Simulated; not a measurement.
# C2H6ClInSi: the cost of one run

Program: an electronic-structure code, Gaussian basis. Level of theory: the settings change from run to run. These are calculated values, not measurements.

## 1. The relaxed structure

An earlier PBE0-D4 in a triple-zeta def2 set relaxation fixed the geometry. In takes a core potential in def2 sets; no spin-orbit term is included.

SMILES `C=[C]([SiH3])[InH][Cl]`, 11 atoms, charge 0, spin multiplicity 1.

Atoms are counted from 1 here; the program's logs count them from 0.

Bond lengths: C1–C2 1.336 Å, C1–H6 1.089 Å, C1–H7 1.091 Å, C2–Si3 1.856 Å, C2–In4 2.132 Å, Si3–H8 1.489 Å, Si3–H9 1.489 Å, Si3–H10 1.489 Å, In4–Cl5 2.356 Å, In4–H11 1.704 Å. Angles: C2–C1–H6 123.0°, C2–C1–H7 121.6°, H6–C1–H7 115.5°, C1–C2–Si3 121.7°, C1–C2–In4 116.2°, Si3–C2–In4 122.1°, C2–Si3–H8 110.0°, C2–Si3–H9 110.6°, C2–Si3–H10 110.0°, H8–Si3–H9 109.5°, H8–Si3–H10 107.1°, H9–Si3–H10 109.5°, C2–In4–Cl5 108.5°, C2–In4–H11 138.1°, Cl5–In4–H11 113.4°.

## 2. PBE/ANO-RCC-VTZP

This run has D3(BJ) with three-body dispersion.

The input, in.yaml:

```yaml
crystal:
  periodic: [false, false, false]
  atoms:
    - {symbol: C, position_ang: [0.789717, 1.328553, 0.071136]}
    - {symbol: C, position_ang: [0.115716, 0.175103, 0.040570]}
    - {symbol: Si, position_ang: [0.026794, -0.943157, 1.519477]}
    - {symbol: In, position_ang: [-0.847650, -0.302938, -1.800065]}
    - {symbol: Cl, position_ang: [-0.424960, 1.432099, -3.336348]}
    - {symbol: H, position_ang: [0.854950, 1.999658, -0.784017]}
    - {symbol: H, position_ang: [1.315603, 1.659189, 0.968195]}
    - {symbol: H, position_ang: [0.579869, -2.283474, 1.179880]}
    - {symbol: H, position_ang: [0.790309, -0.366084, 2.659796]}
    - {symbol: H, position_ang: [-1.392479, -1.143325, 1.923540]}
    - {symbol: H, position_ang: [-1.807859, -1.555623, -2.442155]}
basis:
  gaussian: {orbitals: ANO-RCC-VTZP}
hamiltonian: {xc: {name: PBE}, dispersion: d3bjatm}
output: {forces: true}
```

The run is started by

```console
dft run in.yaml --threads 4 --pin off --events-out ev --progress --plain --max-ram 10444MiB
```

Q: Estimate wall time and peak memory on 4 threads of AMD EPYC 9R45, shared host.

About 3.8 s, with a peak of 0.78 GiB.
